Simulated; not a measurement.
**BAsO4: element swaps in one structure**

The task here is to estimate one member of a computed series from the others.

Method: DFT LDA, scalar-relativistic, plane waves, PAW.

2 further runs of the same task are left out: 2 set aside as unsound or not needed. Runs told in other sessions of the task aren't counted.

## The starting structure

The structure is tetragonal, space group I-4 (No. 82). Conventional cell: a = 4.439 Å, b = 4.439 Å, c = 6.742 Å, α = 90.00°, β = 90.00°, γ = 90.00°. Around B (site symmetry -4) lie 4 O at 1.46 Å. Around As (site symmetry -4) lie 4 O at 1.69 Å. O (site symmetry 1) is surrounded by 1 B at 1.46 Å and 1 As at 1.69 Å.

Coordinates:

```cif
data_structure
_symmetry_space_group_name_H-M 'P 1'
_symmetry_Int_Tables_number 1
_cell_length_a 4.6058
_cell_length_b 4.6058
_cell_length_c 4.6058
_cell_angle_alpha 122.387
_cell_angle_beta 122.387
_cell_angle_gamma 85.912
_cell_volume 66.41
loop_
_atom_site_label
_atom_site_type_symbol
_atom_site_fract_x
_atom_site_fract_y
_atom_site_fract_z
_atom_site_occupancy
B1 B 0.75000 0.25000 0.50000 1
As1 As 0.00000 0.00000 0.00000 1
O1 O 0.41002 0.29596 0.44042 1
O2 O 0.70404 0.14446 0.11406 1
O3 O 0.85554 0.96960 0.55958 1
O4 O 0.03040 0.58998 0.88594 1
```

This cell was relaxed beforehand with the same method: volume 11.07 Å³/atom, gap on the mesh 4.72 eV.

Set-up of the first run:

input.yaml

```yaml
crystal:
  lattice:
    - [-2.7591519507, 2.7591519507, 4.190836856]
    - [2.7591519507, -2.7591519507, 4.190836856]
    - [2.7591519507, 2.7591519507, -4.190836856]
  atoms:
    - { symbol: Al, position: [0.75, 0.25, 0.5] }
    - { symbol: As, position: [0.0, 0.0, 0.0] }
    - { symbol: S, position: [0.410020678, 0.2959636622, 0.440423412] }
    - { symbol: S, position: [0.7040363378, 0.1444597498, 0.1140570157] }
    - { symbol: S, position: [0.8555402502, 0.9695972659, 0.559576588] }
    - { symbol: S, position: [0.0304027341, 0.589979322, 0.8859429843] }
basis:
  ecutwfc: 420
kpoints:
  mp_grid: { grid: [6, 6, 6] }
hamiltonian:
  xc: lda
scf:
  occupations: { method: gaussian, width: 0.1 }
output:
  forces: true
  stress: true
  eigenvalues: true
```

Launch:

```
dft run input.yaml --threads 1 --pin off --max-ram 2560MiB --backend cpu --events-out ev --progress --plain --runs-dir out
```

Steps of the session up to this table: Probe: one point at the start (AlAsS4); Rough relaxation on the coarse mesh (AlAsS4); Relaxing cell and atoms (AlAsS4); The gap over the whole zone (AlAsS4).

One table of the session follows, with a row left open; its other results are not shown here.

Lengths are those of the vectors of the cell that was run:

| swap | volume (Å³/atom) | a (Å) | b (Å) | c (Å) | ΔH_f (eV/atom) |
| --- | --- | --- | --- | --- | --- |
| none | 11.07 | 4.606 | 4.606 | 4.606 | -1.982 |
| As → N | ? | ? | ? | ? | ? |
| As → Bi, O → Te | 29.91 | 6.374 | 6.374 | 6.374 | 0.266 |
| B → Al, O → S | 21.97 | 5.896 | 5.896 | 5.896 | -0.413 |

Estimate the missing values for As → N.

The run gave: volume (Å³/atom): 7.73; a (Å): 4.080; b (Å): 4.080; c (Å): 4.080; ΔH_f (eV/atom): -1.152. In the column «volume (Å³/atom)» it is the lowest.

Lengths are those of the computed cell. Formation energies count from the elements' standard states in the same functional (gases as molecules), at zero temperature and without zero-point motion. Rows of earlier swaps come from the sessions before.

Timing: 8 of the runs behind this (inputs of 6 atoms) took 11 s to 4.3 min of wall time each (median 53 s), on one thread of Arm Neoverse V1 or Arm Neoverse V2. For example: LDA single point, 11 s; LDA cell relaxation (5 runs), 21 s to 4.3 min each. This isn't a like-for-like benchmark. The hosts were shared with other jobs. The program was a development build.
